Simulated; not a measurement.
# TiNH2 (doublet): inputs that go wrong at a displaced geometry (v1)

3 inputs are run for TiNH2 (doublet) as typed; the log has to tell whether the result can be used and what must change.

The runs use an electronic-structure code, Gaussian basis; the settings change from run to run.

24 further runs of the same task are left out: 7 for a known fault of the program, 5 that didn't finish, 12 set aside as unsound or not needed.

### 1 The system

The geometry is a PBE0/def2-TZVP stationary point (not a proven minimum) with its atoms shifted at random (size 0.040 Å).

4 atoms, charge 0, spin multiplicity 2.

Atoms are counted from 1 here; the program's logs count them from 0.

Bond lengths: Ti1–N2 1.886 Å, N2–H3 1.085 Å, N2–H4 1.026 Å. Angles: Ti1–N2–H3 129.8°, Ti1–N2–H4 121.1°, H3–N2–H4 109.1°.

### 2 Try 1

in.yaml reads:

```yaml
crystal:
  periodic: [false, false, false]
  atoms:
    - {symbol: Ti, position_ang: [0.000317, 0.003226, 0.492295]}
    - {symbol: N, position_ang: [-0.000516, -0.006367, -1.393700]}
    - {symbol: H, position_ang: [0.047448, 0.821819, -2.092760]}
    - {symbol: H, position_ang: [-0.055329, -0.886540, -1.918954]}
basis:
  gaussian: {orbitals: STO-3G}
magnetization: {spin_polarized: false, initial_magnetization: 1}
correlation: {method: fic_mrcisd_q, electrons: outside_noble_gas, active_space: {window: {electrons: 3, orbitals: 3}, places: [1, 2]}}
```

Launch:

```console
$ dft run in.yaml --threads 1 --pin off --events-out ev --progress --plain --max-ram 2393MiB
```

The log of the run:

```text
Error: invalid value for `correlation.active_space`: name one of window, places and ras
```

Wall time 0.03 s (1 thread of Arm Neoverse V2, shared host).

Diagnosis: The run was refused. The active space is defined twice. Fix: keep one definition.

### 3 Try 2

in.yaml reads:

```yaml
crystal:
  periodic: [false, false, false]
  atoms:
    - {symbol: Ti, position_ang: [0.000317, 0.003226, 0.492295]}
    - {symbol: N, position_ang: [-0.000516, -0.006367, -1.393700]}
    - {symbol: H, position_ang: [0.047448, 0.821819, -2.092760]}
    - {symbol: H, position_ang: [-0.055329, -0.886540, -1.918954]}
basis:
  gaussian: {orbitals: def2-SVP}
magnetization: {spin_polarized: false, initial_magnetization: 1}
hamiltonian: {pseudopotentials: {relativity: none}}
correlation: {method: mrci, electrons: outside_noble_gas}
scf: {lower_state_search: off}
```

The command is unchanged.

The log of the run:

```text
Error: YAML parse error: error: line 12 column 23: unknown variant `mrci`, expected one of mp2, rpa, ccsd, ccsd_t, bccd, bccd_t, ccsdt, ccsdt_q, ccsdt_q_b, ccsdtq, fci, sc_nevpt2, fic_nevpt4_sd, fic_mrcisd_q, fic_mrcisd_q_relaxed
  --> <input>:12:23
   |
10 | magnetization: {spin_polarized: false, initial_magnetization: 1}
11 | hamiltonian: {pseudopotentials: {relativity: none}}
12 | correlation: {method: mrci, electrons: outside_noble_gas}
   |                       ^ unknown variant `mrci`, expected one of mp2, rpa, ccsd, ccsd_t, bccd, bccd_t, ccsdt, ccsdt_q, ccsdt_q_b, ccsdtq, fci, sc_nevpt2, fic_nevpt4_sd, fic_mrcisd_q, fic_mrcisd_q_relaxed
13 | scf: {lower_state_search: off}
   |
```

Run time: 0.03 s. Hardware: 1 thread of Arm Neoverse V2, shared host.

Diagnosis: The run was refused. The method's name isn't one that the program knows. Fix: name one from the list in the message.

### 4 Try 3

in.yaml reads:

```yaml
crystal:
  periodic: [false, false, false]
  atoms:
    - {symbol: Ti, position_ang: [0.000317, 0.003226, 0.492295]}
    - {symbol: N, position_ang: [-0.000516, -0.006367, -1.393700]}
    - {symbol: H, position_ang: [0.047448, 0.821819, -2.092760]}
    - {symbol: H, position_ang: [-0.055329, -0.886540, -1.918954]}
basis:
  gaussian: {orbitals: STO-3G}
magnetization: {spin_polarized: false, initial_magnetization: 1}
correlation: {method: fic_mrcisd_q, electrons: valence}
```

Launched as before.

The log of the run:

```text
Error: this correlation method needs an active space: name one as the reference
```

Wall time 0.03 s (1 thread of Arm Neoverse V2, shared host).

**Diagnosis.** The run was refused. This method needs an active space and has none. Fix: add an active_space block.

### 5 How the runs ended

```
try                  level    ended                                               cause    time
  1   MRCISD+Q(3,3)/STO-3G  refused                   the active space is defined twice  0.03 s
  2        'mrci'/def2-SVP  refused  the method's name isn't one that the program knows  0.03 s
  3  'fic_mrcisd_q'/STO-3G  refused      this method needs an active space and has none  0.03 s
```

3 refused.
